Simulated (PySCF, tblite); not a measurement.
# C₅H₁₀BrNSi₂: geometry, infrared bands and NMR shifts

What infrared bands and NMR shifts should C₅H₁₀BrNSi₂ (`N#C[C@@H]1[SiH2]C[Si@@H]1CCBr`) show?

Programs: tblite 0.8.0 and PySCF 2.14.0, with density-fitted response routines of our own. Each step states its level of theory. These are calculated values for one molecule in the gas phase, unless marked as measured. Atoms are numbered from 0 throughout.

## (1) Starting geometry

19 atoms, charge 0, multiplicity 1; geometry from: force field or distance geometry start.

Bonds of the start (Å): N0–C1 1.16, C1–C2 1.43, C2–Si3 1.92, Si3–C4 1.89, C4–Si5 1.89, Si5–C6 1.85, C6–C7 1.53, C7–Br8 1.94, Si5–C2 1.90, C2–H9 1.09, Si3–H10 1.49, Si3–H11 1.49, C4–H12 1.09, C4–H13 1.10, Si5–H14 1.49, C6–H15 1.09, C6–H16 1.09, C7–H17 1.10, C7–H18 1.10.

## (2) Optimising the geometry with GFN2-xTB

What the job is given:

```
{"job": {"kind": "relax", "xc": "GFN2-xTB", "basis": "xTB"}, "charge": 0, "multiplicity": 1}
N     -0.421700    -2.972600    -0.045000
C     -0.641700    -1.961900     0.490200
C     -0.839100    -0.725400     1.180700
Si    -2.492100     0.114000     0.669600
C     -1.566300     0.972900    -0.730900
Si    -0.019600     0.757000     0.327400
C      1.455100     0.310200    -0.704300
C      2.660700    -0.298000     0.014900
Br     3.661600     1.043900     0.999600
H     -0.695200    -0.754400     2.262900
H     -2.983500     1.060300     1.703200
H     -3.551200    -0.829600     0.219900
H     -1.870800     2.008200    -0.914700
H     -1.548700     0.401300    -1.670800
H      0.207100     1.908700     1.252500
H      1.115200    -0.418600    -1.438100
H      1.772500     1.193400    -1.265600
H      3.363200    -0.718500    -0.713800
H      2.384700    -1.081700     0.732100
```

Launch:

```console
OMP_NUM_THREADS=1 python probes_run.py task.json out
```

One launch serves the whole session: the jobs run in the order shown.

The program printed:

```text
step      E/eV     max force
  0    -712.53134    2.109
  1    -712.56754    5.247
  2    -712.66750    0.932
  3    -712.70197    0.659
  4    -712.74082    0.441
  5    -712.76476    0.486
  6    -712.77902    0.377
  7    -712.78923    0.278
  8    -712.79829    0.236
  9    -712.80507    0.210
 10    -712.80948    0.152
 11    -712.81390    0.182
 12    -712.81948    0.258
 13    -712.82604    0.269
 14    -712.83224    0.213
 15    -712.83667    0.148
 16    -712.83961    0.159
 17    -712.84224    0.160
 18    -712.84491    0.141
 19    -712.84784    0.158
 20    -712.85119    0.130
 21    -712.85469    0.148
 22    -712.85791    0.136
 23    -712.86063    0.128
 24    -712.86300    0.146
 25    -712.86536    0.125
 26    -712.86772    0.154
 27    -712.86994    0.135
 28    -712.87208    0.125
 29    -712.87423    0.101
 30    -712.87650    0.127
 31    -712.87902    0.157
 32    -712.88183    0.129
 33    -712.88473    0.114
 34    -712.88715    0.120
 35    -712.88884    0.091
 36    -712.89012    0.084
 37    -712.89130    0.082
 38    -712.89247    0.073
 39    -712.89346    0.066
 40    -712.89416    0.063
 41    -712.89472    0.062
 42    -712.89536    0.071
 43    -712.89613    0.074
 44    -712.89694    0.075
 45    -712.89766    0.060
 46    -712.89833    0.055
 47    -712.89898    0.058
 48    -712.89959    0.064
 49    -712.90015    0.068
 50    -712.90082    0.070
 51    -712.90186    0.101
 52    -712.90354    0.117
 53    -712.90573    0.112
 54    -712.90787    0.102
 55    -712.90986    0.124
 56    -712.91155    0.141
 57    -712.91375    0.193
 58    -712.91660    0.136
 59    -712.92021    0.106
 60    -712.92161    0.102
 61    -712.92316    0.089
 62    -712.92417    0.093
 63    -712.92537    0.094
 64    -712.92683    0.116
 65    -712.92816    0.122
 66    -712.92936    0.222
 67    -712.93018    0.124
 68    -712.93094    0.050
 69    -712.93140    0.064
 70    -712.93198    0.072
 71    -712.93233    0.064
 72    -712.93273    0.049
 73    -712.93329    0.070
 74    -712.93403    0.129
 75    -712.93467    0.114
 76    -712.93509    0.066
 77    -712.93540    0.052
 78    -712.93575    0.075
 79    -712.93628    0.144
 80    -712.93700    0.178
 81    -712.93781    0.162
 82    -712.93851    0.100
 83    -712.93895    0.038
 84    -712.93916    0.030
 85    -712.93930    0.039
 86    -712.93944    0.025
 87    -712.93967    0.024
 88    -712.93980    0.033
 89    -712.93998    0.032
 90    -712.94011    0.026
 91    -712.94025    0.020
 92    -712.94035    0.017
 93    -712.94043    0.017
 94    -712.94050    0.018
 95    -712.94055    0.013
 96    -712.94060    0.013
 97    -712.94065    0.017
 98    -712.94072    0.027
 99    -712.94082    0.025
100    -712.94093    0.036
101    -712.94102    0.028
102    -712.94110    0.020
103    -712.94116    0.019
104    -712.94121    0.028
105    -712.94124    0.013
106    -712.94126    0.012
107    -712.94127    0.011
108    -712.94129    0.014
109    -712.94131    0.016
110    -712.94133    0.012
111    -712.94134    0.012
112    -712.94135    0.012
113    -712.94137    0.013
114    -712.94138    0.011
115    -712.94139    0.006
```

Along the way: (not every step is listed)

```tsv
step	energy from step 0 (eV)	largest force (eV/Å)
0	0.0000	2.1089
1	-0.0362	5.2472
2	-0.1362	0.9317
3	-0.1706	0.6594
4	-0.2095	0.4412
5	-0.2334	0.4863
6	-0.2477	0.3774
7	-0.2579	0.2785
8	-0.2669	0.2365
18	-0.3136	0.1407
28	-0.3407	0.1251
38	-0.3611	0.0730
48	-0.3682	0.0637
58	-0.3853	0.1362
68	-0.3996	0.0498
78	-0.4044	0.0749
88	-0.4085	0.0326
98	-0.4094	0.0266
108	-0.4099	0.0139
110	-0.4100	0.0117
111	-0.4100	0.0119
112	-0.4100	0.0119
113	-0.4100	0.0125
114	-0.4100	0.0106
115	-0.4100	0.0058
```

Close pairs (by a distance rule), those that changed most:

```tsv
bond	before (Å)	after (Å)	change (Å)
Si5–C6	1.854	1.906	+0.052
C2–Si5	1.897	1.943	+0.046
C4–Si5	1.887	1.919	+0.032
Si5–H14	1.495	1.464	-0.030
Si3–C4	1.886	1.915	+0.029
Si3–H11	1.488	1.460	-0.028
Si3–H10	1.485	1.461	-0.024
C2–Si3	1.923	1.943	+0.020
```

The next job starts from the end point, and lists it.

## (3) Vibrational analysis with GFN2-xTB

What the job is given:

```
{"job": {"kind": "ir", "xc": "GFN2-xTB", "basis": "xTB"}, "charge": 0, "multiplicity": 1}
N      0.095633    -2.813402     0.922869
C     -0.323250    -1.764604     1.133969
C     -0.822341    -0.458912     1.319806
Si    -2.506942    -0.112996     0.414460
C     -1.602724     1.258401    -0.568899
Si     0.077791     0.924074     0.294535
C      1.408336     0.264732    -0.900518
C      2.496742    -0.528885    -0.209391
Br     3.339141     0.504826     1.210889
H     -0.854938    -0.247011     2.387651
H     -3.524973     0.352935     1.353464
H     -2.974044    -1.243959    -0.381434
H     -1.987764     2.257183    -0.388600
H     -1.607529     1.117256    -1.646277
H      0.568528     2.014339     1.139798
H      0.953499    -0.388710    -1.648508
H      1.854826     1.103198    -1.438889
H      3.301072    -0.805526    -0.891643
H      2.099134    -1.423689     0.266357
```

The program printed:

```text
mode    cm-1     km/mol
  1      18.8      1.32
  2      27.3      3.15
  3      86.7      2.74
  4     106.5     11.34
  5     135.3      1.77
  6     144.5      4.71
  7     181.8      3.25
  8     235.2      6.45
  9     325.3      1.62
 10     366.9      3.90
 11     422.7     11.97
 12     449.4     23.82
 13     462.2      6.36
 14     499.6     10.60
 15     551.8     31.06
 16     560.7     18.81
 17     596.1     25.50
 18     619.0     39.96
 19     641.4     21.51
 20     667.5    120.40
 21     688.5     13.11
 22     707.9    127.01
 23     751.1    436.22
 24     753.9    277.66
 25     779.0     64.74
 26     787.3     80.54
 27     910.2     13.64
 28     930.3     24.93
 29     962.5     56.94
 30    1054.9      8.20
 31    1065.0     12.23
 32    1087.1     63.51
 33    1108.3      5.83
 34    1164.8     26.74
 35    1169.0    129.64
 36    1272.1     46.73
 37    1292.4      7.73
 38    1448.5      6.47
 39    1458.8      6.90
 40    1462.3      4.23
 41    2266.6    213.46
 42    2281.4    442.36
 43    2299.0    272.33
 44    2367.1    383.88
 45    2963.2     30.42
 46    2973.5     14.09
 47    2976.2      4.67
 48    2985.5     13.07
 49    3013.8     21.31
 50    3015.6      1.94
 51    3029.4     13.66
```

The strongest bands and the atoms that carry them (share of the mass-weighted mode):

```tsv
cm⁻¹	km/mol	atoms
708	127.0	C4 29 %, C2 16 %, Si3 14 %
751	436.2	Si5 23 %, H11 12 %, C2 11 %
754	277.7	H10 34 %, H11 31 %, C4 14 %
1169	129.6	C2 53 %, H9 32 %
2267	213.5	H14 93 %
2281	442.4	H10 89 %
2299	272.3	H11 91 %
2367	383.9	C1 60 %, N0 38 %
```

## (4) Nuclear shieldings: PBE0/pcSseg-1

The job, as its differences from that of step 3:

```diff
@@ -1,2 +1,2 @@
-{"job": {"kind": "ir", "xc": "GFN2-xTB", "basis": "xTB"}, "charge": 0, "multiplicity": 1}
+{"job": {"kind": "nmr", "xc": "PBE0", "basis": "pcSseg-1"}, "charge": 0, "multiplicity": 1}
 N      0.095633    -2.813402     0.922869
```

Method: GIAO PBE0/pcSseg-1 NMR shielding, non-relativistic, gas phase.

The program printed:

```text
coarse grid: 75896 points
cycle   1  E = -3403.1818239778  dE = -2.628e-01  |g| = 8.836e-01  |ddm| = 4.159e+00
cycle   2  E = -3403.0580394197  dE =  1.238e-01  |g| = 1.002e+00  |ddm| = 1.407e+00
cycle   3  E = -3403.2301319319  dE = -1.721e-01  |g| = 4.609e-01  |ddm| = 1.140e+00
cycle   4  E = -3403.2727459202  dE = -4.261e-02  |g| = 1.027e-01  |ddm| = 3.538e-01
cycle   5  E = -3403.2751343428  dE = -2.388e-03  |g| = 2.128e-02  |ddm| = 1.070e-01
cycle   6  E = -3403.2752428592  dE = -1.085e-04  |g| = 5.114e-03  |ddm| = 2.580e-02
cycle   7  E = -3403.2752492678  dE = -6.409e-06  |g| = 1.396e-03  |ddm| = 6.562e-03
final grid: 157680 points
cycle   8  E = -3403.2752494874  dE =  2.139e-07  |g| = 1.726e-03  |ddm| = 3.577e-03
cycle   9  E = -3403.2752486911  dE =  7.964e-07  |g| = 2.515e-03  |ddm| = 3.655e-03
cycle  10  E = -3403.2752501561  dE = -1.465e-06  |g| = 6.172e-04  |ddm| = 2.228e-03
cycle  11  E = -3403.2752502386  dE = -8.240e-08  |g| = 5.050e-05  |ddm| = 4.810e-04
cycle  12  E = -3403.2752502391  dE = -5.375e-10  |g| = 1.076e-05  |ddm| = 5.267e-05
converged SCF energy = -3403.2752502391

GIAO shielding tensors (ppm)
atom      isotropic    diamagn.    paramagn.     s11        s22        s33       span
  0 N      -23.500     340.769    -364.269   -188.134   -161.972    279.607    467.741
  1 C       61.209     259.609    -198.400    -59.598    -48.085    291.310    350.908
  2 C      188.383     262.581     -74.198    173.209    192.277    199.663     26.454
  3 Si     379.228     879.989    -500.761    344.598    374.740    418.345     73.747
  4 C      191.437     258.945     -67.508    171.504    197.527    205.279     33.775
  5 Si     365.100     880.596    -515.496    331.098    376.313    387.889     56.791
  6 C      162.095     254.385     -92.290    144.569    156.394    185.322     40.753
  7 C      146.040     246.130    -100.090    112.731    144.968    180.422     67.691
  8 Br    2327.276    3123.321    -796.046   1888.607   2148.325   2944.896   1056.289
  9 H       29.836      30.123      -0.287     25.902     28.062     35.545      9.643
 10 H       26.718      28.637      -1.919     23.406     24.411     32.336      8.931
 11 H       26.706      28.843      -2.136     23.690     24.756     31.673      7.983
 12 H       31.105      30.106       0.999     26.797     27.631     38.887     12.090
 13 H       31.133      32.112      -0.979     26.807     28.608     37.983     11.175
 14 H       26.081      29.464      -3.384     21.508     27.230     29.504      7.997
 15 H       29.855      33.791      -3.937     25.277     27.790     36.496     11.219
 16 H       29.893      30.989      -1.096     25.243     29.245     35.190      9.947
 17 H       27.861      28.194      -0.333     20.190     27.449     35.943     15.753
 18 H       26.632      30.644      -4.012     21.204     24.682     34.008     12.804
```

Run time: 2.3 min. Hardware: 1 thread of Arm Neoverse N1, shared host; peak memory 1.1 GiB.

Shifts follow as δ = σ(reference) − σ, with reference shieldings (ppm) from runs at the same level and on the same kind of geometry: 1H TMS 31.72, 13C TMS 186.9, 29Si TMS 349.2, 15N NH3 267.7, 79Br HBr 2622. The references are single molecules in the gas phase, so shifts against H2O, NH3, PH3, H3PO4 or CFCl3 are not on the usual liquid scales and can be off by tens of ppm.

```tsv
atoms	environment	σ (ppm)	δ (ppm)	δ scaled to CDCl3
C1	nitrile carbon	61.2	125.7	120.8
C7	sp3 CH2 bonded to Br	146.0	40.9	23.1
C6	sp3 CH2 bonded to Si	162.1	24.8	22.3
C2	sp3 CH bonded to 2 Si, α to a nitrile	188.4	-1.5	-3.3
C4	sp3 CH2 bonded to 2 Si	191.4	-4.5	-6.3
H14	hydrogen on a silicon bonded to 3 C, in a 4-membered ring	26.08	5.64	–
H18	hydrogen on an sp3 CH2 bonded to Br	26.63	5.09	4.90
H11	hydrogen on a silicon bonded to 2 C, in a 4-membered ring	26.71	5.01	–
H10	hydrogen on a silicon bonded to 2 C, in a 4-membered ring	26.72	5.00	–
H17	hydrogen on an sp3 CH2 bonded to Br	27.86	3.86	3.74
H9	hydrogen on an sp3 CH bonded to 2 Si, α to a nitrile	29.84	1.88	1.88
H15	hydrogen on an sp3 CH2 bonded to Si	29.85	1.86	1.86
H16	hydrogen on an sp3 CH2 bonded to Si	29.89	1.82	1.82
H12	hydrogen on an sp3 CH2 bonded to 2 Si	31.10	0.61	0.68
H13	hydrogen on an sp3 CH2 bonded to 2 Si	31.13	0.58	0.66
N0	nitrile nitrogen	-23.5	291.2	–
Si5	silicon bonded to 3 C, H, in a 4-membered ring	365.1	-15.9	–
Si3	silicon bonded to 2 C, 2 H, in a 4-membered ring	379.2	-30.1	–
Br8	bromine bonded to C	2327	295	–
```

The scaled column applies a straight-line fit of computed shieldings to shifts measured in CDCl3, with any fitted terms for Cl, Br or S neighbours (root-mean-square error 0.16 ppm for H, 1.9 ppm for C).

Charges from the same density, by scheme (e):

```tsv
atoms	Mulliken	IAO	Hirshfeld	ESP fit
N0	-0.29	-0.31	-0.25	-0.51
C1	0.14	0.14	0.07	0.38
C2	-0.83	-0.70	-0.18	-0.43
Si3	0.71	0.79	0.37	0.53
C4	-0.84	-0.84	-0.26	-0.54
Si5	0.91	0.92	0.38	0.46
C6	-0.52	-0.54	-0.16	-0.23
C7	-0.21	-0.28	-0.04	-0.41
Br8	-0.19	-0.08	-0.04	-0.10
```

Mayer bond orders: N0–C1 2.98, C1–C2 1.06, C2–Si3 0.80, Si3–C4 0.92, C4–Si5 0.90, Si5–C6 0.92, C6–C7 1.03, C7–Br8 0.99, Si5–C2 0.77.

Ring of atoms C2, Si3, C4, Si5: NICS(0) 0.0, NICS(1) -0.9, NICS(1)zz 5.6 ppm (means of both faces).

Orbitals, density, ELF and potential are computed afterwards from the orbital file.

Frontier orbitals at PBE0/pcSseg-1, with the share of their density that lies nearest to each atom:

```tsv
orbital	energy (eV)	lies on
HOMO	-7.82	Br8 46 %; N0 13 %; C2 11 %
LUMO	-0.54	Si3, Si5 about 15 % each; H10, H11 about 11 % each; H14 7 %
```

ELF in a plane through or near 7 of the atoms.

Values, 10 rows by 14 columns:
```
0.00 0.00 0.00 0.00 0.00 0.00 0.00 0.00 0.00 0.00 0.00 0.00 0.00 0.00
0.00 0.00 0.00 0.00 0.00 0.06 0.37 0.25 0.03 0.00 0.00 0.00 0.00 0.00
0.00 0.00 0.00 0.00 0.00 0.50 0.76 0.75 0.38 0.01 0.00 0.00 0.00 0.00
0.00 0.00 0.00 0.02 0.76 0.04 0.74 0.64 0.52 0.09 0.07 0.04 0.00 0.00
0.00 0.00 0.04 0.36 0.93 0.74 0.02 0.40 0.69 0.15 0.17 0.78 0.29 0.00
0.00 0.00 0.20 0.90 0.44 0.72 0.86 0.18 0.30 0.49 0.20 0.54 0.13 0.00
0.00 0.00 0.00 0.01 0.45 0.92 0.64 0.61 0.55 0.25 0.25 0.01 0.00 0.00
0.00 0.00 0.00 0.00 0.81 0.95 0.03 0.07 0.22 0.62 0.28 0.00 0.00 0.00
0.00 0.00 0.00 0.00 0.00 0.00 0.00 0.00 0.01 0.02 0.00 0.00 0.00 0.00
0.00 0.00 0.00 0.00 0.00 0.00 0.00 0.00 0.00 0.00 0.00 0.00 0.00 0.00
```
The map spans 12.5 Å across and 10.8 Å up, centred on the molecule. Atoms in the plane (x, y in Å): C1 (0.2, 2.0), Si3 (2.5, 0.3), C4 (1.6, -1.4), C6 (-1.5, -0.8), C7 (-2.6, 0.2), H16 (-1.9, -1.8), H18 (-2.2, 1.2).

On the surface of density 0.002 e/bohr³ the electrostatic potential runs from -1.86 V near N0 to 1.54 V near H10.

## (5) Outcome

```
                                 quantity                                                           value
strongest single infrared mode (GFN2-xTB)                                           2281 cm⁻¹, 442 km/mol
             zero-point energy (GFN2-xTB)                                                   83.1 kcal/mol
   13C shifts against TMS (PBE0/pcSseg-1)                               125.7, 40.9, 24.8, -1.5, -4.5 ppm
    1H shifts against TMS (PBE0/pcSseg-1)  5.64, 5.09, 5.01, 5.00, 3.86, 1.88, 1.86, 1.82, 0.61, 0.58 ppm
   15N shifts against NH3 (PBE0/pcSseg-1)                                                       291.2 ppm
  29Si shifts against TMS (PBE0/pcSseg-1)                                                -15.9, -30.1 ppm
  79Br shifts against HBr (PBE0/pcSseg-1)                                                         295 ppm
    surface potential, least and greatest                                              -1.86 V and 1.54 V
```

**Reading.** Over 115 steps the energy fell by 0.410 eV; of the close pairs, Si5–C6 changed most, 1.854 to 1.906 Å. No mode is imaginary among the 51: a minimum at this level. The strongest single mode, at 2281 cm⁻¹, moves mainly H10. Unscaled tight-binding wavenumbers are off by several per cent, some by more. Its intensities can rank the bands wrongly. C7 stands next to heavy halogen, whose spin-orbit shielding this run leaves out, so the computed shift lies too far downfield, most of all for carbon beside Br or I. C1 (nitrile carbon) lies farthest downfield among carbon, at 125.7 ppm; C≡N carbons fall here, among the sp2 signals but without a proton. At PBE0/pcSseg-1: The widest tensor belongs to Br8: span 1056 ppm, with a paramagnetic part of -796 ppm. By nearest atom (PBE0/pcSseg-1), the HOMO sits on Br8 46 %; N0 13 % and the LUMO on Si3, Si5 about 15 % each; H10, H11 about 11 % each. Spin-orbit coupling is left out, which matters for shieldings and couplings at and beside the heavy atoms.
